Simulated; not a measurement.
# ClH6MgNO (built from SMILES N.O.[MgH][Cl]): a barrier at many levels of theory

How high is the barrier of this step (Mg1–O7 formed, H2–H6 formed, Mg1–H2 broken, H6–O7 broken), and how far do cheaper methods land from CCSD(T)?

Program: an electronic-structure code, Gaussian basis. Level of theory: single points in def2-TZVPP on PBE0-D4/def2-TZVP structures. These are calculated values, not measurements.

Levels: SPW92, PBE-D4, BLYP-D4, r2SCAN-D4, B97M-V, PBE0-D4, B3LYP-D4, r2SCAN0-D4, BHLYP-D4, CAM-B3LYP-D4, wB97X-V, wB97M-V, B2PLYP, PBE-QIDH, RPA on PBE, Hartree-Fock, MP2, CCSD, CCSD(T). The reference is CCSD(T) at the basis limit, from triple and quadruple zeta. Zero-point energies come from PBE0-D4 vibrations.

Cores are frozen in the correlated methods. The outer core shell of Li, Na, Mg and K is correlated. B3LYP uses VWN-RPA correlation. B2PLYP carries no dispersion term here.

23 further runs of the same task are left out: 23 set aside as unsound or not needed.

**1. The three structures**

Charge 0, multiplicity 1. The folders r, ts and p hold the start, the saddle and the end; their coordinates stand in the first inputs.

```csv
pair,r (Å),ts (Å),p (Å)
Mg1–O7,3.347,3.033,1.820
H2–H6,1.688,0.904,0.753
Mg1–H2,1.736,1.892,2.392
H6–O7,0.980,1.398,2.746
```

**2. wB97M-V/def2-TZVPP**

Input file r/in.yaml:

```yaml
crystal:
  periodic: [false, false, false]
  atoms:
    - {symbol: Mg, position_ang: [-1.060872, -0.001661, -1.152713]}
    - {symbol: H, position_ang: [-0.232423, 1.517916, -1.281908]}
    - {symbol: Cl, position_ang: [-2.586556, -1.317020, -2.091022]}
    - {symbol: H, position_ang: [0.504789, -0.493829, 0.904680]}
    - {symbol: N, position_ang: [-0.294375, -1.034573, 0.560863]}
    - {symbol: H, position_ang: [0.926232, 1.519749, -0.054297]}
    - {symbol: O, position_ang: [1.437473, 1.204681, 0.719996]}
    - {symbol: H, position_ang: [-0.965280, -1.121972, 1.316904]}
    - {symbol: H, position_ang: [0.014672, -1.976324, 0.344364]}
    - {symbol: H, position_ang: [2.256438, 1.703033, 0.733135]}
basis:
  gaussian: {orbitals: def2-TZVPP}
hamiltonian: {xc: {name: wB97M-V}}
```

Input file ts/in.yaml:

```yaml
crystal:
  periodic: [false, false, false]
  atoms:
    - {symbol: Mg, position_ang: [-1.041056, -0.245479, -0.944123]}
    - {symbol: H, position_ang: [-0.020649, 1.314775, -1.263824]}
    - {symbol: Cl, position_ang: [-2.696644, -0.648693, -2.331672]}
    - {symbol: H, position_ang: [0.631777, 0.059945, 0.861580]}
    - {symbol: N, position_ang: [-0.122631, -1.031679, 0.654889]}
    - {symbol: H, position_ang: [0.454439, 1.304060, -0.494335]}
    - {symbol: O, position_ang: [1.040772, 1.148521, 0.765461]}
    - {symbol: H, position_ang: [-0.692575, -1.240979, 1.467172]}
    - {symbol: H, position_ang: [0.447049, -1.857551, 0.507122]}
    - {symbol: H, position_ang: [1.999615, 1.197081, 0.777731]}
basis:
  gaussian: {orbitals: def2-TZVPP}
hamiltonian: {xc: {name: wB97M-V}}
```

Input file p/in.yaml:

```yaml
crystal:
  periodic: [false, false, false]
  atoms:
    - {symbol: Mg, position_ang: [-0.722938, 0.561334, -0.005096]}
    - {symbol: H, position_ang: [0.363756, 0.529385, -2.135780]}
    - {symbol: Cl, position_ang: [-2.635338, 0.329823, -1.111308]}
    - {symbol: H, position_ang: [0.839996, -0.992640, 1.202215]}
    - {symbol: N, position_ang: [0.097016, -1.323087, 0.590592]}
    - {symbol: H, position_ang: [0.892745, 0.814376, -1.681425]}
    - {symbol: O, position_ang: [0.511932, 1.496048, 0.951462]}
    - {symbol: H, position_ang: [-0.522773, -1.916316, 1.130560]}
    - {symbol: H, position_ang: [0.511063, -1.904190, -0.129015]}
    - {symbol: H, position_ang: [0.664639, 2.405267, 1.187796]}
basis:
  gaussian: {orbitals: def2-TZVPP}
hamiltonian: {xc: {name: wB97M-V}}
```

The command line of these runs was not kept.

Further steps of the session: CCSD(T)/def2-TZVPP; MP2/def2-QZVPP; Vibrations of the start structure; Vibrations of the end structure.

What does the calculation give? Wanted: barrier, CCSD(T)/CBS; reverse barrier, CCSD(T)/CBS; step energy, CCSD(T)/CBS; barrier with zero-point energy; step energy with zero-point energy; imaginary mode at the saddle; largest T1 diagnostic.

The runs gave:

| quantity | value |
| --- | --- |
| barrier, CCSD(T)/CBS | 1.120 eV |
| reverse barrier, CCSD(T)/CBS | 1.956 eV |
| step energy, CCSD(T)/CBS | -0.836 eV |
| barrier with zero-point energy | 0.935 eV |
| step energy with zero-point energy | -0.937 eV |
| imaginary mode at the saddle | 1038i cm⁻¹ |
| largest T1 diagnostic | 0.009 |

In words: The functionals run from PBE-QIDH, off by -0.015 eV, to SPW92, off by -0.541 eV, against CCSD(T)/CBS. By rung, the mean size of the error is: LDA 0.541, GGA 0.279, meta-GGA 0.188, hybrid 0.108, range-separated hybrid 0.034, double hybrid 0.033 eV. PBE-D4 gives a barrier 0.315 eV too low, outside chemical accuracy (1 kcal/mol, 0.043 eV). The barrier rises with the share of exact exchange, from BLYP-D4 through B3LYP-D4 to BHLYP-D4 (-0.242, -0.085, +0.159 eV). Hartree-Fock, with no correlation, is off by +0.669 eV. Zero-point motion lowers the barrier by 0.185 eV.

Timing: 135 of the runs behind this (inputs of 2 to 10 atoms) took 0.05 s to 2.9 min of wall time each (median 2 s), on 4 threads (processor not recorded). For example: CCSD(T)/def2-QZVPP (2 runs, 2 to 3 atoms), 0.15 to 0.9 s each; BHLYP-D4/def2-TZVPP (7 runs, 2 to 10 atoms), 0.1 to 2.1 s each; CAM-B3LYP-D4/def2-TZVPP (7 runs, 2 to 10 atoms), 0.1 to 2.4 s each; B97M-V/def2-TZVPP (7 runs, 2 to 10 atoms), 0.15 to 8 s each; MP2/def2-QZVPP (5 runs, 7 to 10 atoms), 5.5 to 14 s each; PBE0-D4/def2-TZVP (2 runs, 10 atoms), 85 to 95 s each. This isn't a like-for-like benchmark. The program was a development build.
